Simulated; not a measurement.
# Hf2Te3: one candidate of a structure search, part 3 of 3

Where does this trial cell of Hf2Te3 go when cell and atoms are let free?

DFT PBE, scalar-relativistic, plane waves, PAW. Earlier steps stand in the parts before.

### 4 Relaxation on the finer mesh

The end of the coarse run is made exact in the group found at a tolerance of 0.06 Å and reduced to its primitive cell.

Input file input.yaml:

```yaml
crystal:
  lattice:
    - [5.1588063918, 0.0, 0.0]
    - [-2.5794031959, 4.4676573885, 0.0]
    - [0.0, 0.0, 10.8565590508]
  atoms:
    - { symbol: Hf, position: [0.6666666667, 0.3333333333, 0.7479258335] }
    - { symbol: Hf, position: [0.6666666667, 0.3333333333, 0.2520741665] }
    - { symbol: Te, position: [0.0, 0.0, 0.0] }
    - { symbol: Te, position: [0.6666666667, 0.3333333333, 0.5] }
    - { symbol: Te, position: [0.6666666667, 0.3333333333, 0.0] }
basis:
  ecutwfc: 420
kpoints:
  mp_grid: { grid: [12, 12, 4] }
hamiltonian:
  xc: pbe
scf:
  occupations: { method: gaussian, width: 0.1 }
output:
  forces: true
  stress: true
  eigenvalues: true
relax:
  adjacent_minimum: "off"
  f_tol: 0.01
  max_steps: 80
  cell: { stress_tol: 0.05 }
```

On the command line:

```bash
> dft run input.yaml --threads 1 --pin off --max-ram 2560MiB --backend cpu --events-out ev --progress --plain --runs-dir out
```

Output:

```text
Warning: RAYON_NUM_THREADS=1 ignored (pool sized by the plan → 1); use --threads N
Engine: dft, x86_64-unknown-linux-gnu
Pseudopotentials: kind: paw
Pseudopotential: Hf, paw, valence charge 26, recommended cutoff 420 eV (normal), Hf.paw
Pseudopotential: Te, paw, valence charge 16, recommended cutoff 420 eV (normal), Te.paw
Functional definition: PBE
  parameter kappa = 0.804
  parameter beta = 0.06672455060314922
  exchange = pbe_x(kappa = kappa, mu = beta*pi^2/3)
  correlation = pbe_c(beta = beta)
Crystal: 5 atoms, lattice volume = 250.220 Å³
Basis set: ecut = 420 eV, 4867 PW (Γ), exchange–correlation on 72×72×150 points (8 copies of the dense FFT grid, shifted against one another)
Bands: 60, of which v1, the nominal top of the filled ones, is band 50 counted from 1 (49 counted from 0)
Symmetry: 12 space group operations
Space group: P-6m2 (ITA 187), of the structure as read, at distance tolerance 6.3e-5 Å
k-points: 57 of 576 (time reversal used)
Non-local potential: Hf, projectors of the file, l = 0: 3, l = 1: 2, l = 2: 2, l = 3: 3
Non-local potential: Te, projectors of the file, l = 0: 2, l = 1: 2, l = 2: 2, l = 3: 2
PAW form: soft (Blöchl's): semilocal exchange-correlation on the pseudo side does not see the compensation charge
PAW one-centre angular grid: Hf, 590 points (default); XC on 64 Gauss nodes
PAW one-centre angular grid: Te, 590 points (default); XC on 64 Gauss nodes
Initial density: superposition of atomic densities (neutral atoms: chi_scale 0, normalization atom), corrected by the library's trained network
Initial wavefunctions: pseudopotential atomic-orbital guess
Functional: x = pbe(κ = 0.804, μ = 0.2195149727645171), c = pbe(β = 0.06672455060314922)
SCF iter   1: F=—  HF=-52376.366932 eV  |F-HF|=—  |Δ(HF+E_count)|=         —  Δρ=5.54e-3  dr2=1.20e-1  ethr=1.77e-3  ⟨swp⟩=6.2  Hψ=12135  notcnv=0
preconditioner: auto → LDOS  [metal: Δε(μ)=0.016 eV  Ē_g=10.468 eV  σ=0.100 eV  W_gap=0.09  n_scr=50 (ndim 8)  ℏωp=17.3 eV  f_vac=0.234  D(μ)=5.99/eV (n_scr^D=36)  β→1.0]
SCF iter   2: F=—  HF=-52376.362940 eV  |F-HF|=—  |Δ(HF+E_count)|=   3.99e-3  Δρ=2.03e-3  dr2=2.33e-2  ethr=1.20e-4  ⟨swp⟩=2.0  Hψ=5103  notcnv=0  defer=127
SCF iter   3: F=—  HF=-52376.360124 eV  |F-HF|=—  |Δ(HF+E_count)|=   2.82e-3  Δρ=8.38e-4  dr2=4.85e-3  ethr=2.33e-5  ⟨swp⟩=2.0  Hψ=4835  notcnv=0  defer=127
SCF iter   4: F=—  HF=-52376.359324 eV  |F-HF|=—  |Δ(HF+E_count)|=   8.00e-4  Δρ=2.81e-4  dr2=4.45e-4  ethr=4.85e-6  ⟨swp⟩=2.0  Hψ=4827  notcnv=0  defer=127
SCF iter   5: F=—  HF=-52376.359255 eV  |F-HF|=—  |Δ(HF+E_count)|=   6.91e-5  Δρ=1.26e-4  dr2=1.00e-4  ethr=4.45e-7  ⟨swp⟩=2.0  Hψ=4815  notcnv=0  defer=127
SCF iter   6: F=—  HF=-52376.359239 eV  |F-HF|=—  |Δ(HF+E_count)|=   1.55e-5  Δρ=4.00e-5  dr2=6.19e-6  ethr=1.00e-7  ⟨swp⟩=2.0  Hψ=5182  notcnv=0  defer=127
SCF iter   7: F=—  HF=-52376.359112 eV  |F-HF|=—  |Δ(HF+E_count)|=   1.27e-4  Δρ=1.49e-5  dr2=7.32e-7  ethr=6.19e-9  ⟨swp⟩=2.8  Hψ=5337  notcnv=0  defer=112
SCF iter   8: F=-52376.359112 eV  HF=-52376.359112 eV  |F-HF|=2.33e-8  |Δ(HF+E_count)|=   2.08e-7  Δρ=5.23e-6  dr2=9.90e-8  ethr=1.00e-10  ⟨swp⟩=11.1  Hψ=15143  notcnv=0
SCF 1 converged in 8 iterations: F = -52376.359112 eV  dr2 = 9.90e-8
relax step   1: F+E_penalty+E_count = -52376.35911250 eV  Δ(F+E_penalty+E_count) = +0.000e0 eV  max|allowed force component| = 1.051e-2 eV/Å  Δτ_max = 0.0000 Å  P = +0.020 GPa  Ω = 250.220 Å³  (8 SCF iters, dr2 threshold 1.00e-7 eV, accepted)
Crystal: 5 atoms, lattice volume = 250.950 Å³
Initial density: handed on by an earlier stage of this run
Initial wavefunctions: those handed on with the density
iter 1 solved again at ethr=2.47e-6 eV; its pass at ethr=3.10e-3 eV (dr2=2.47e-3 eV) is discarded
SCF iter   1: F=—  HF=-52376.360169 eV  |F-HF|=—  |Δ(HF+E_count)|=         —  Δρ=3.67e-4  dr2=2.33e-3  ethr=2.47e-6  ⟨swp⟩=2.0  Hψ=13899  notcnv=0
preconditioner: auto → LDOS  [metal: Δε(μ)=0.015 eV  Ē_g=10.491 eV  σ=0.100 eV  W_gap=0.08  n_scr=50 (ndim 8)  ℏωp=17.2 eV  f_vac=0.232  D(μ)=6.62/eV (n_scr^D=36)  β→1.0]
SCF iter   2: F=—  HF=-52376.359894 eV  |F-HF|=—  |Δ(HF+E_count)|=   2.75e-4  Δρ=1.53e-4  dr2=4.84e-5  ethr=2.33e-6  ⟨swp⟩=2.0  Hψ=3905  notcnv=0
SCF iter   3: F=—  HF=-52376.359764 eV  |F-HF|=—  |Δ(HF+E_count)|=   1.30e-4  Δρ=9.08e-5  dr2=4.02e-5  ethr=4.84e-8  ⟨swp⟩=2.0  Hψ=6327  notcnv=0
SCF iter   4: F=—  HF=-52376.359754 eV  |F-HF|=—  |Δ(HF+E_count)|=   9.86e-6  Δρ=2.58e-5  dr2=2.27e-6  ethr=4.02e-8  ⟨swp⟩=2.0  Hψ=6279  notcnv=0
SCF iter   5: F=—  HF=-52376.359753 eV  |F-HF|=—  |Δ(HF+E_count)|=   1.14e-6  Δρ=8.63e-6  dr2=2.21e-7  ethr=2.27e-9  ⟨swp⟩=2.0  Hψ=6289  notcnv=0
SCF iter   6: F=-52376.359753 eV  HF=-52376.359753 eV  |F-HF|=2.25e-8  |Δ(HF+E_count)|=   5.19e-8  Δρ=3.30e-6  dr2=5.50e-8  ethr=5.91e-11  ⟨swp⟩=6.8  Hψ=13676  notcnv=0
SCF 2 converged in 6 iterations: F = -52376.359753 eV  dr2 = 5.50e-8
relax step   2: F+E_penalty+E_count = -52376.35975257 eV  Δ(F+E_penalty+E_count) = -6.401e-4 eV  max|allowed force component| = 2.096e-3 eV/Å  Δτ_max = 0.0018 Å  P = +0.073 GPa  Ω = 250.950 Å³  energy of the carried Pulay correction = -8.245e-5 eV  (6 SCF iters, dr2 threshold 5.91e-8 eV, accepted)
Crystal: 5 atoms, lattice volume = 252.595 Å³
Basis set: ecut = 420 eV, 4915 PW (Γ), exchange–correlation on 72×72×150 points (8 copies of the dense FFT grid, shifted against one another)
iter 1 solved again at ethr=8.48e-6 eV; its pass at ethr=3.10e-3 eV (dr2=8.48e-3 eV) is discarded
SCF iter   1: F=—  HF=-52376.360849 eV  |F-HF|=—  |Δ(HF+E_count)|=         —  Δρ=7.39e-4  dr2=8.01e-3  ethr=8.48e-6  ⟨swp⟩=2.1  Hψ=13154  notcnv=0
preconditioner: auto → LDOS  [metal: Δε(μ)=0.023 eV  Ē_g=10.481 eV  σ=0.100 eV  W_gap=0.13  n_scr=50 (ndim 8)  ℏωp=17.2 eV  f_vac=0.237  D(μ)=6.53/eV (n_scr^D=36)  β→1.0]
SCF iter   2: F=—  HF=-52376.360113 eV  |F-HF|=—  |Δ(HF+E_count)|=   7.36e-4  Δρ=2.76e-4  dr2=3.63e-4  ethr=8.01e-6  ⟨swp⟩=2.0  Hψ=3953  notcnv=0
SCF iter   3: F=—  HF=-52376.360086 eV  |F-HF|=—  |Δ(HF+E_count)|=   2.73e-5  Δρ=1.63e-4  dr2=1.98e-4  ethr=3.63e-7  ⟨swp⟩=2.0  Hψ=6064  notcnv=0
SCF iter   4: F=—  HF=-52376.360047 eV  |F-HF|=—  |Δ(HF+E_count)|=   3.83e-5  Δρ=6.14e-5  dr2=3.55e-5  ethr=1.98e-7  ⟨swp⟩=2.0  Hψ=4903  notcnv=0
SCF iter   5: F=—  HF=-52376.360032 eV  |F-HF|=—  |Δ(HF+E_count)|=   1.57e-5  Δρ=1.84e-5  dr2=3.76e-6  ethr=3.55e-8  ⟨swp⟩=2.9  Hψ=5930  notcnv=0
SCF iter   6: F=—  HF=-52376.359902 eV  |F-HF|=—  |Δ(HF+E_count)|=   1.30e-4  Δρ=4.67e-6  dr2=8.93e-8  ethr=3.76e-9  ⟨swp⟩=2.8  Hψ=5052  notcnv=0
SCF iter   7: F=-52376.359902 eV  HF=-52376.359902 eV  |F-HF|=9.09e-10  |Δ(HF+E_count)|=   2.92e-8  Δρ=1.35e-6  dr2=6.71e-9  ethr=1.98e-11  ⟨swp⟩=6.3  Hψ=13510  notcnv=0
SCF 3 converged in 7 iterations: F = -52376.359902 eV  dr2 = 6.71e-9
relax step   3: F+E_penalty+E_count = -52376.35990164 eV  Δ(F+E_penalty+E_count) = -1.491e-4 eV  max|allowed force component| = 2.072e-3 eV/Å  Δτ_max = 0.0006 Å  P = -0.003 GPa  Ω = 252.595 Å³  energy of the carried Pulay correction = -2.672e-4 eV  (7 SCF iters, dr2 threshold 1.98e-8 eV, accepted)
Initial wavefunctions: pseudopotential atomic-orbital guess (no wavefunctions were taken with the density)
iter 1 solved again at ethr=4.30e-7 eV; its pass at ethr=3.10e-3 eV (dr2=4.30e-4 eV) is discarded
SCF iter   1: F=—  HF=-52376.358539 eV  |F-HF|=—  |Δ(HF+E_count)|=         —  Δρ=1.00e-4  dr2=7.57e-7  ethr=4.30e-7  ⟨swp⟩=4.0  Hψ=20649  notcnv=0
preconditioner: auto → LDOS  [metal: Δε(μ)=0.017 eV  Ē_g=10.484 eV  σ=0.100 eV  W_gap=0.10  n_scr=50 (ndim 8)  ℏωp=17.2 eV  f_vac=0.238  D(μ)=6.70/eV (n_scr^D=36)  β→1.0]
SCF iter   2: F=—  HF=-52376.360137 eV  |F-HF|=—  |Δ(HF+E_count)|=   1.60e-3  Δρ=4.70e-6  dr2=1.06e-7  ethr=7.57e-10  ⟨swp⟩=3.0  Hψ=6955  notcnv=0
SCF iter   3: F=—  HF=-52376.360135 eV  |F-HF|=—  |Δ(HF+E_count)|=   1.12e-6  Δρ=4.64e-6  dr2=5.74e-8  ethr=1.06e-10  ⟨swp⟩=2.0  Hψ=6293  notcnv=0
SCF iter   4: F=—  HF=-52376.360136 eV  |F-HF|=—  |Δ(HF+E_count)|=   8.40e-7  Δρ=1.82e-6  dr2=8.15e-9  ethr=5.74e-11  ⟨swp⟩=2.0  Hψ=6285  notcnv=0
SCF iter   5: F=—  HF=-52376.360137 eV  |F-HF|=—  |Δ(HF+E_count)|=   3.48e-7  Δρ=5.92e-7  dr2=2.04e-9  ethr=8.15e-12  ⟨swp⟩=2.0  Hψ=4170  notcnv=0
SCF iter   6: F=—  HF=-52376.360137 eV  |F-HF|=—  |Δ(HF+E_count)|=   5.44e-9  Δρ=1.99e-7  dr2=1.70e-10  ethr=2.04e-12  ⟨swp⟩=2.0  Hψ=4089  notcnv=0
SCF iter   7: F=-52376.360137 eV  HF=-52376.360137 eV  |F-HF|=4.37e-11  |Δ(HF+E_count)|=  7.13e-10  Δρ=7.30e-8  dr2=2.73e-11  ethr=1.00e-12  ⟨swp⟩=5.9  Hψ=13080  notcnv=0
SCF 4 converged in 7 iterations: F = -52376.360137 eV  dr2 = 2.73e-11
relax step   4: F+E_penalty+E_count = -52376.36013658 eV  Δ(F+E_penalty+E_count) = -2.349e-4 eV  max|allowed force component| = 2.084e-3 eV/Å  Δτ_max = 0.0000 Å  P = -0.004 GPa  Ω = 252.595 Å³  stress off target by 7.80e-3 GPa  SCF on the basis re-selected at this cell (its energy is not comparable with the rows above)  (7 SCF iters)
basis re-selected at this cell: Δ(F+E_penalty+E_count) = -2.349e-4 eV, ΔP = -0.000 GPa vs the last step (what re-selecting the basis moved, of the pressure what is left beyond the Pulay correction that the steps carried, after the strain that the cell walked since its last selection, with what the two solves' SCF thresholds leave and, on support functions, any second-order correction that the steps lacked; it is no measure of the basis error at this ecutwfc). This SCF's stress stands 7.80e-3 GPa from its target on what of the cell is left free (relax.cell.stress_tol is 5.00e-2 GPa) and its largest allowed force component is 2.08e-3 eV/Å (relax.f_tol is 1.00e-2 eV/Å): within both
SCF converged after 7 iterations
Free energy (F): -52376.360137 eV
Harris-Foulkes:  -52376.360137 eV  (|F-HF|=4.37e-11)
Internal energy: -52376.326631 eV  (E = F + TS)
E sigma→0 (E₀):  -52376.343384 eV
Entropy (-TS):   -0.033506 eV (-6.701 meV/atom)
Fermi energy:    5.660738 eV
--- Per-component energies (eV) ---
  E_band       = -1700.055254
  E_kinetic    = 1377.148823
  E_local      = -22277.789145  (includes V_loc(G=0)·N_el)
  E_nonlocal   = -3419.865207
  E_hartree    = 10871.589864
  E_xc         = -963.979492
  E_vxc        = -832.286635  (∫ρ·V_xc dr)
  E_paw        = -27839.999569  (= ΣΔE_a)
  E_vpaw       = 1709.557203  (= ΣTr[D̂ρ^β])
  E_aug_tail   = -0.000608  (compensation charges beyond the density's cutoff)
  E_ewald      = -10123.431297
  E_smearing   = -0.033506  (= −TS)
  E_closure    = -0.000000  (closes the sum)
  Σ components = -52376.360137   (vs F -52376.360137, Δ=0.00e0)
--- Forces (eV/Å), atoms counted from 1 ---
  atom   1  Hf    -0.00000000    -0.00000000    -0.00208406
  atom   2  Hf     0.00000000    -0.00000000     0.00208406
  atom   3  Te     0.00000000    -0.00000000     0.00000000
  atom   4  Te    -0.00000000     0.00000000     0.00000000
  atom   5  Te     0.00000000     0.00000000     0.00000000
  max |Σ_I F_I| component: 1.66e-16 eV/Å
--- Stress (GPa, compression-positive) ---
       -0.001363       0.000000       0.000000
        0.000000      -0.001363       0.000000
        0.000000       0.000000      -0.007797
  P = ⅓ Tr σ = -0.0035 GPa (-0.035 kbar)
--- Band table (eV; the first three rows and the last of 57) ---
  k-point 0: bands = ["-58.2395", "-58.2393", "-32.0126", "-32.0126", "-31.9249", "-31.9114", "-31.9114", "-31.5144", "-31.5144", "-31.4260", "-31.4260", "-31.4008", "-31.0165", "-30.9646", "-30.9646", "-30.9606", "-30.9606", "-26.9187", "-26.9187", "-26.9172", "-26.9172", "-26.6508", "-26.6209", "-8.3732", "-8.3732", "-8.3727", "-8.3727", "-8.2083", "-8.2083", "-8.2083", "-8.2083", "-8.0900", "-8.0900", "-8.0884", "-8.0884", "-8.0871", "-8.0555", "-7.6059", "-5.3459", "-3.6283", "-0.0922", "1.2137", "1.2137", "2.4183", "3.8198", "3.8222", "3.8222", "4.0392", "4.9635", "4.9635", "5.8764", "5.8764", "5.9114", "6.1150", "6.1150", "6.4155", "6.4155", "7.4701", "7.9803", "7.9803"]
  k-point 1: bands = ["-58.2394", "-58.2394", "-32.0126", "-32.0126", "-31.9248", "-31.9114", "-31.9114", "-31.5144", "-31.5144", "-31.4260", "-31.4260", "-31.4008", "-31.0166", "-30.9646", "-30.9646", "-30.9606", "-30.9606", "-26.9185", "-26.9185", "-26.9174", "-26.9174", "-26.6467", "-26.6250", "-8.3732", "-8.3732", "-8.3727", "-8.3727", "-8.2083", "-8.2083", "-8.2083", "-8.2083", "-8.0898", "-8.0898", "-8.0887", "-8.0887", "-8.0856", "-8.0584", "-7.5998", "-5.3588", "-3.6460", "0.1419", "1.2162", "1.2162", "2.0126", "3.7747", "3.8036", "3.8036", "4.2324", "4.8962", "4.8962", "5.7067", "6.0762", "6.0762", "6.1528", "6.1528", "6.4569", "6.4569", "7.5675", "7.5675", "8.0959"]
  k-point 2: bands = ["-58.2394", "-58.2394", "-32.0126", "-32.0126", "-31.9248", "-31.9114", "-31.9114", "-31.5144", "-31.5144", "-31.4260", "-31.4260", "-31.4008", "-31.0167", "-30.9646", "-30.9646", "-30.9606", "-30.9606", "-26.9181", "-26.9181", "-26.9178", "-26.9178", "-26.6391", "-26.6326", "-8.3732", "-8.3732", "-8.3727", "-8.3727", "-8.2083", "-8.2083", "-8.2083", "-8.2083", "-8.0892", "-8.0892", "-8.0892", "-8.0892", "-8.0837", "-8.0616", "-7.5938", "-5.3717", "-3.6629", "0.4937", "1.2187", "1.2187", "1.5241", "3.7459", "3.7851", "3.7851", "4.3979", "4.8465", "4.8465", "5.5311", "6.0792", "6.0792", "6.3551", "6.3551", "6.8139", "6.8139", "6.9099", "6.9099", "9.0992"]
  k-point 56: bands = ["-58.2394", "-58.2394", "-32.0160", "-32.0129", "-31.9253", "-31.9115", "-31.9111", "-31.5136", "-31.5105", "-31.4263", "-31.4259", "-31.4006", "-31.0166", "-30.9646", "-30.9646", "-30.9606", "-30.9606", "-26.9188", "-26.9188", "-26.9185", "-26.9185", "-26.6390", "-26.6324", "-8.3731", "-8.3731", "-8.3730", "-8.3730", "-8.2083", "-8.2082", "-8.2082", "-8.2082", "-8.0895", "-8.0893", "-8.0893", "-8.0893", "-8.0680", "-8.0615", "-6.5713", "-5.6987", "-5.2914", "0.1913", "1.1061", "1.7046", "3.0980", "3.2502", "3.2774", "3.7266", "4.4215", "5.7393", "5.7504", "5.9360", "6.0599", "6.1061", "6.2213", "6.5135", "6.5381", "6.6092", "7.3262", "8.3604", "8.3675"]
--- Relaxed structure (3 steps of the walk, 3 accepted, 1 SCFs on fresh bases) ---
  F+E_penalty+E_count = -52376.36013658 eV   max|allowed force component| = 2.084e-3 eV/Å   (the final SCF, on the basis selected at the relaxed cell)
  cell:  # Å, volume = 252.5953 Å³
    - [5.186453491852986, 0.0, 0.0]
    - [-2.593226745926493, 4.491600479491194, 0.0]
    - [0.0, 0.0, 10.843106754598487]
  atoms:
    - { symbol: Hf, position: [0.6666666666666665, 0.3333333333333333, 0.7481410442620836] }
    - { symbol: Hf, position: [0.6666666666666665, 0.3333333333333333, 0.2518589557379163] }
    - { symbol: Te, position: [-4.440892098436003e-17, -1.4254468943455706e-33, 3.9946438550642304e-21] }
    - { symbol: Te, position: [0.6666666666666665, 0.3333333333333333, 0.49999999999999994] }
    - { symbol: Te, position: [0.6666666666666665, 0.3333333333333333, 3.9946438550642304e-21] }
```

It took 4.3 min on 1 thread of Intel Xeon Platinum 8259CL at 2.50GHz (Skylake/Cascade Lake), shared host; peak memory 0.92 GiB.

Relaxation path:

| step | energy from step 1 (eV/cell) | largest force component (eV/Å) | pressure (GPa) | volume (Å³) |
| --- | --- | --- | --- | --- |
| 1 | 0.0000 | 0.0105 | 0.02 | 250.22 |
| 2 | -0.0006 | 0.0021 | 0.07 | 250.95 |
| 3 | -0.0008 | 0.0021 | 0.00 | 252.60 |
| 4 | -0.0010 | 0.0021 | 0.00 | 252.60 |

Step 1 is the start. Step 4 repeats the geometry before it on a plane-wave basis chosen anew for that cell, so its energy need not be comparable with the rows above.

|  | before | after | change |
| --- | --- | --- | --- |
| a (Å) | 5.159 | 5.186 | +0.5 % |
| b (Å) | 5.159 | 5.186 | +0.5 % |
| c (Å) | 10.857 | 10.843 | -0.1 % |
| volume (Å³/atom) | 50.04 | 50.52 | +0.9 % |
| shortest distance (Å) | 2.692 | 2.691 | 0.0 % |
| space group (0.01 Å) | P-6m2 | P-6m2 | same |

Forces and stress were held to the start's 12 operations: a distortion of lower symmetry was not tested.

### 5 Summary of results

This closing draws on all 3 parts. Changes of volume or cell count from the first structure of part 1.

| quantity | value |
| --- | --- |
| symmetry at the end (tolerance 0.05 Å) | space group P-6m2 (No. 187) |
| conventional cell | a = 5.186 Å, b = 5.186 Å, c = 10.843 Å, α = 90.00°, β = 90.00°, γ = 120.00° |
| volume | 50.52 Å³/atom |
| energy over the elements | +1.25 eV/atom |
| gap on the mesh | none (metal) |

In words: The space group P-6m2 (No. 187) is kept, and the volume per atom grows by 54.3 % from the first guess. The formation energy is positive, so the separate elements lie lower. No finished test with a distortion of lower symmetry is shown, so the end may be a saddle point. The runs treat Hf, Te without spin-orbit coupling. Where forces pass 15 eV/Å atoms stand far too close, the PAW spheres overlap strongly and those numbers are rough.
